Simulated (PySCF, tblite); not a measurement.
# C₆H₉F: infrared bands, NMR shifts, spin-spin couplings, electronic excitations and K edges in gas and solvents, part 3 of 3

tblite 0.8.0 and PySCF 2.14.0. Atoms count from 0. Earlier steps stand in the parts before.

## 10. Shielding tensors: PBE0/pcSseg-1 in methanol

What the job is given:

```
{"job": {"kind": "nmr", "xc": "PBE0", "basis": "pcSseg-1", "solvent": "methanol", "pop": false}, "charge": 0, "multiplicity": 1}
C     -1.778943     0.616516     0.698672
C     -1.236369    -0.779344     0.442888
C     -0.124696    -0.831277    -0.597531
F      0.124920    -2.148585    -0.914161
C      1.127616    -0.189010    -0.157292
C      2.400677    -0.249900     0.086334
C      1.766271     1.092133     0.292255
H     -2.609180     0.583750     1.419168
H     -1.008957     1.286472     1.107701
H     -2.161768     1.075405    -0.226718
H     -2.036099    -1.443329     0.077086
H     -0.854367    -1.229002     1.373860
H     -0.468375    -0.323799    -1.520770
H      3.320791    -0.826046     0.119883
H      1.937137     1.902199    -0.436747
H      1.584614     1.466160     1.313558
```

With the program's defaults for keys left out, this is: GIAO PBE0/pcSseg-1 NMR shielding, non-relativistic, IEF-PCM methanol.

The log of the run:

```text
coarse grid: 13184 points
cycle   1  E = -333.2838779475  dE =  8.742e-01  |g| = 5.363e-01  |ddm| = 3.451e+00
cycle   2  E = -333.2597942292  dE =  2.408e-02  |g| = 6.818e-01  |ddm| = 8.585e-01
cycle   3  E = -333.3400808381  dE = -8.029e-02  |g| = 7.297e-02  |ddm| = 4.974e-01
cycle   4  E = -333.3409084609  dE = -8.276e-04  |g| = 3.966e-02  |ddm| = 8.556e-02
cycle   5  E = -333.3412678375  dE = -3.594e-04  |g| = 9.005e-03  |ddm| = 3.588e-02
cycle   6  E = -333.3412843634  dE = -1.653e-05  |g| = 2.995e-03  |ddm| = 9.170e-03
cycle   7  E = -333.3412863344  dE = -1.971e-06  |g| = 5.023e-04  |ddm| = 3.026e-03
final grid: 127200 points
cycle   8  E = -333.3918387494  dE = -3.845e-05  |g| = 8.216e-03  |ddm| = 3.193e-02
cycle   9  E = -333.3918321610  dE =  6.588e-06  |g| = 1.032e-02  |ddm| = 1.549e-02
cycle  10  E = -333.3918550550  dE = -2.289e-05  |g| = 1.235e-03  |ddm| = 8.230e-03
cycle  11  E = -333.3918553121  dE = -2.571e-07  |g| = 2.618e-04  |ddm| = 1.097e-03
cycle  12  E = -333.3918553233  dE = -1.129e-08  |g| = 1.355e-04  |ddm| = 3.136e-04
cycle  13  E = -333.3918553276  dE = -4.211e-09  |g| = 1.874e-05  |ddm| = 1.220e-04
cycle  14  E = -333.3918553276  dE = -6.662e-11  |g| = 7.514e-06  |ddm| = 2.057e-05
converged SCF energy = -333.3918553276

GIAO shielding tensors (ppm)
atom      isotropic    diamagn.    paramagn.     s11        s22        s33       span
  0 C      173.578     248.125     -74.547    166.896    168.828    185.011     18.115
  1 C      152.421     247.847     -95.427    131.606    155.806    169.850     38.244
  2 C       89.770     241.114    -151.343     55.614     73.574    140.123     84.509
  3 F      384.191     473.554     -89.362    353.521    390.295    408.758     55.237
  4 C       55.540     256.341    -200.801    -96.229     95.338    167.510    263.739
  5 C       76.229     257.505    -181.277    -63.045    107.663    184.068    247.113
  6 C      172.780     248.911     -76.131    135.310    148.270    234.759     99.449
  7 H       30.007      27.575       2.432     25.562     27.127     37.332     11.770
  8 H       29.977      30.782      -0.805     24.333     29.761     35.837     11.505
  9 H       30.078      29.553       0.526     26.356     27.892     35.988      9.632
 10 H       29.244      29.431      -0.187     24.316     28.889     34.529     10.214
 11 H       29.523      30.328      -0.806     26.210     28.896     33.462      7.252
 12 H       25.704      29.149      -3.444     22.888     26.070     28.154      5.266
 13 H       23.955      31.981      -8.026     20.141     23.840     27.882      7.741
 14 H       29.814      29.616       0.198     24.922     26.424     38.095     13.173
 15 H       29.794      29.939      -0.145     24.906     27.076     37.400     12.494
```

Wall time 17 s (1 thread of Arm Neoverse V2, shared host); peak memory 0.88 GiB.

This run: δ C4 129.9, C5 109.2, C2 95.7, C1 33.0, H13 7.29, H12 5.54 ppm.

## 11. TDDFT and polarisability: wB97X-D/def2-SVPD in chloroform

Settings changed since step 10:

```diff
@@ -1,2 +1,2 @@
-{"job": {"kind": "nmr", "xc": "PBE0", "basis": "pcSseg-1", "solvent": "methanol", "pop": false}, "charge": 0, "multiplicity": 1}
+{"job": {"kind": "uv", "xc": "wB97X-D", "basis": "def2-SVPD", "solvent": "chloroform", "nstates": 6, "ntriplets": 0}, "charge": 0, "multiplicity": 1}
 C     -1.778943     0.616516     0.698672
```

With the program's defaults for keys left out, this is: TDDFT wB97X-D/def2-SVPD, vertical, IEF-PCM chloroform (non-equilibrium linear response), core orbitals frozen in the response.

The log of the run:

```text
coarse grid: 13184 points
cycle   1  E = -333.3678056571  dE =  1.066e+00  |g| = 5.040e-01  |ddm| = 6.139e+00
cycle   2  E = -333.3747391484  dE = -6.933e-03  |g| = 5.331e-01  |ddm| = 1.315e+00
cycle   3  E = -333.4207121181  dE = -4.597e-02  |g| = 5.229e-02  |ddm| = 5.994e-01
cycle   4  E = -333.4212016060  dE = -4.895e-04  |g| = 2.533e-02  |ddm| = 1.474e-01
cycle   5  E = -333.4213526553  dE = -1.510e-04  |g| = 4.334e-03  |ddm| = 5.960e-02
cycle   6  E = -333.4213573935  dE = -4.738e-06  |g| = 1.763e-03  |ddm| = 1.581e-02
final grid: 127200 points
cycle   7  E = -333.4745733115  dE = -1.135e-04  |g| = 6.526e-03  |ddm| = 1.999e-01
cycle   8  E = -333.4745729144  dE =  3.971e-07  |g| = 7.581e-03  |ddm| = 2.564e-02
cycle   9  E = -333.4745822154  dE = -9.301e-06  |g| = 3.870e-04  |ddm| = 7.022e-03
cycle  10  E = -333.4745822826  dE = -6.728e-08  |g| = 2.373e-04  |ddm| = 2.921e-03
cycle  11  E = -333.4745822964  dE = -1.375e-08  |g| = 5.872e-05  |ddm| = 4.943e-04
cycle  12  E = -333.4745822977  dE = -1.284e-09  |g| = 1.903e-05  |ddm| = 2.287e-04
cycle  13  E = -333.4745822978  dE = -1.270e-10  |g| = 5.368e-06  |ddm| = 8.558e-05
converged SCF energy = -333.4745822978

Static polarisability (au): isotropic 86.296, principal 72.765 88.325 97.800

Singlet excitations
state   eV       nm        f      main configurations
  1   6.3458    195.4   0.18194   H->L 0.92
  2   6.8164    181.9   0.00357   H-1->L 0.88
  3   7.2452    171.1   0.00185   H->L+1 0.64, H->L+2 0.19
  4   7.6294    162.5   0.03045   H->L+2 0.68, H->L+1 0.14
  5   7.7705    159.6   0.00016   H-3->L 0.47, H-4->L 0.14, H-2->L 0.12
  6   7.9975    155.0   0.00564   H->L+4 0.42, H->L+3 0.15, H->L+6 0.09
```

Wall time 31 s (1 thread of Arm Neoverse V2, shared host); peak memory 1 GiB.

Key values: HOMO -8.91 eV, LUMO 1.92 eV; lowest singlet 6.35 eV.

## 12. K-edge absorption: BHandHLYP/aug-pcX-1+pcseg-1

Settings changed since step 11:

```diff
@@ -1,2 +1,2 @@
-{"job": {"kind": "uv", "xc": "wB97X-D", "basis": "def2-SVPD", "solvent": "chloroform", "nstates": 6, "ntriplets": 0}, "charge": 0, "multiplicity": 1}
+{"job": {"kind": "xas", "xc": "BHandHLYP", "basis": {"default": "aug-pcX-1", "H": "pcseg-1"}}, "charge": 0, "multiplicity": 1}
 C     -1.778943     0.616516     0.698672
```

With the program's defaults for keys left out, this is: core-valence-separated TDA BHandHLYP/aug-pcX-1 H:pcseg-1, K edges, non-relativistic, gas phase.

The log of the run:

```text
coarse grid: 13184 points
cycle   1  E = -333.4672904310  dE =  1.067e+00  |g| = 5.317e-01  |ddm| = 5.204e+00
cycle   2  E = -333.4782700290  dE = -1.098e-02  |g| = 5.546e-01  |ddm| = 1.146e+00
cycle   3  E = -333.5249308541  dE = -4.666e-02  |g| = 6.689e-02  |ddm| = 5.151e-01
cycle   4  E = -333.5254667152  dE = -5.359e-04  |g| = 4.169e-02  |ddm| = 1.477e-01
cycle   5  E = -333.5258600489  dE = -3.933e-04  |g| = 7.520e-03  |ddm| = 6.549e-02
cycle   6  E = -333.5258712923  dE = -1.124e-05  |g| = 2.819e-03  |ddm| = 1.429e-02
cycle   7  E = -333.5258730238  dE = -1.732e-06  |g| = 2.895e-04  |ddm| = 4.422e-03
final grid: 127200 points
cycle   8  E = -333.5713950877  dE = -9.122e-05  |g| = 3.840e-03  |ddm| = 6.294e-02
cycle   9  E = -333.5713953171  dE = -2.293e-07  |g| = 3.519e-03  |ddm| = 8.527e-03
cycle  10  E = -333.5713975569  dE = -2.240e-06  |g| = 5.392e-04  |ddm| = 3.777e-03
cycle  11  E = -333.5713975878  dE = -3.097e-08  |g| = 2.562e-04  |ddm| = 8.572e-04
cycle  12  E = -333.5713976009  dE = -1.309e-08  |g| = 4.463e-05  |ddm| = 3.518e-04
cycle  13  E = -333.5713976014  dE = -4.532e-10  |g| = 1.351e-05  |ddm| = 8.334e-05
converged SCF energy = -333.5713976014

C K edge
   eV          f      from atoms
  283.034   0.07663   C4
  283.051   0.04323   C5
  285.425   0.00773   C0
  285.729   0.00026   C6
  285.789   0.01182   C1
  286.094   0.02714   C0
  286.217   0.00549   C6
  286.247   0.00969   C5
  286.312   0.02015   C0
  286.339   0.03011   C1
  286.591   0.00266   C0
  286.615   0.02522   C1
  286.699   0.03426   C6
  286.803   0.02900   C6
  286.853   0.00102   C1
  286.853   0.01130   C5
  286.929   0.01966   C4
  287.047   0.00135   C4
  287.126   0.00244   C1
  287.208   0.00307   C0
  287.302   0.00359   C4
  287.356   0.00646   C5
  287.373   0.06141   C2
  287.386   0.01317   C6
  287.423   0.00449   C5
  287.501   0.00430   C0
  287.559   0.00238   C4
  287.580   0.00216   C0

F K edge
   eV          f      from atoms
  685.368   0.03142   F3
  686.331   0.00363   F3
  686.865   0.00456   F3
  687.173   0.00092   F3
  687.430   0.00218   F3
  687.559   0.00269   F3
  688.017   0.00188   F3
  688.072   0.00173   F3
```

It took 27 s on 1 thread of Arm Neoverse V2, shared host; peak memory 1.1 GiB.

## 13. Comparing the runs: NMR shifts

Shifts (ppm) of some atoms, chosen among heavy atoms and hydrogens apart, with basis size and wall time:

```csv
run,C4,C5,C2,C1,H13,H12,F3,functions,time
PBE0/pcSseg-1,127.9,109.3,93.8,32.3,7.07,5.24,-199.4,164,25 s
B97-2/pcSseg-1,124.7,106.6,92.8,32.4,7.00,5.24,-197.9,164,14 s
PBE0/pcSseg-1 in chloroform,129.3,109.3,95.2,32.8,7.23,5.45,-202.6,164,17 s
PBE0/pcSseg-1 in methanol,129.9,109.2,95.7,33.0,7.29,5.54,-203.7,164,17 s
```

The continuum's effect on the ground state:

```csv
solvent,ε,polarisation energy (Eh),μ (D)
chloroform,4.71,-0.0039,1.70
methanol,32.61,-0.0055,1.81
```

## 14. Run by run: electronic excitations

Excitations and ground-state properties, with basis size and wall time:

```csv
run,lowest singlet (eV),brightest (eV),f,gap (eV),α (Å³),μ (D),functions,time
wB97X-D/def2-SVPD,6.41,6.41,0.142,10.79,10.46,1.52,215,73 s
wB97X-D/def2-SVPD in chloroform,6.35,6.35,0.182,10.83,12.79,1.83,215,31 s
```

## 15. Outcome

This closing draws on all 3 parts.

| quantity | value |
| --- | --- |
| strongest single infrared mode (GFN2-xTB) | 2998 cm⁻¹, 72 km/mol |
| zero-point energy (GFN2-xTB) | 82.5 kcal/mol |
| point group | C1 |
| rotational constants (main isotopes) | 3.31, 2.24, 1.44 GHz |
| 13C shifts against TMS (PBE0/pcSseg-1) | 127.9, 109.3, 93.8, 32.3, 12.6, 11.6 ppm |
| 1H shifts against TMS (PBE0/pcSseg-1, means over atoms taken as alike) | 7.07, 5.24, 1.93, 1.70, 1.43, 1.40, 1.17 ppm |
| 19F shifts against CFCl3 (PBE0/pcSseg-1) | -199.4 ppm |
| surface potential, least and greatest | -1.09 V and 0.96 V |
| largest coupling of the table (B3LYP/pcJ-1) | 1J(C,H) C5–H13, 245.3 Hz |
| lowest singlet (wB97X-D/def2-SVPD) | 6.41 eV (193 nm), f = 0.142 |
| lowest triplet | 4.25 eV |
| vertical ionisation energy (ΔSCF) | 9.29 eV |
| C K edge | first line 283.03 eV, strongest 283.03 eV (f = 0.077) |
| F K edge | first line 685.37 eV, strongest 685.37 eV (f = 0.031) |
| range of the shift of F3 (PBE0/pcSseg-1 runs) | -203.7 to -199.4 ppm |
| range of the lowest singlet | 6.35 to 6.41 eV |

What this shows: All 42 modes are real, so the xTB geometry is a minimum. Unscaled tight-binding wavenumbers are off by several per cent, some by more. Its intensities can rank the bands wrongly. H13 (hydrogen on an alkene CH) lies farthest downfield among hydrogen, at 7.07 ppm; attached to an sp2 carbon and in the plane of the double bond. At PBE0/pcSseg-1: Shielding is most anisotropic at C4 (span 262 ppm, paramagnetic term -200 ppm). In the run at B3LYP/pcJ-1, the largest coupling of the table is C5–H13, 245.3 Hz, of which the Fermi-contact term gives 245.4 Hz. Couplings across rotatable bonds belong to this one conformer; where others are populated, the observed values are averages. The first singlet state (HOMO→LUMO 0.89) lies at 6.41 eV and is bright. The lowest triplet lies 2.16 eV below the lowest singlet (triplets in Tamm-Dancoff, singlets in full TDDFT). At wB97X-D/def2-SVPD, the highest states lie near or above the ionisation energy, where they hang on the basis. At the C edge the strongest single line lifts a 1s electron of C4 into several orbitals, led by LUMO+4 (weight 0.32), and it is the first line. At the F edge the strongest single line lifts a 1s electron of F3 into several orbitals, led by LUMO+19 (weight 0.23), and it is the first line. Absolute edge energies from this method are off by several eV; spacings are better. The lowest singlet runs from 6.35 eV (wB97X-D/def2-SVPD in chloroform) to 6.41 eV (wB97X-D/def2-SVPD), while the orbital gap spans 10.79 to 10.83 eV. The lowest state need not be the same one in every run. The runs solved for a few states only, so the brightest column depends on that window.
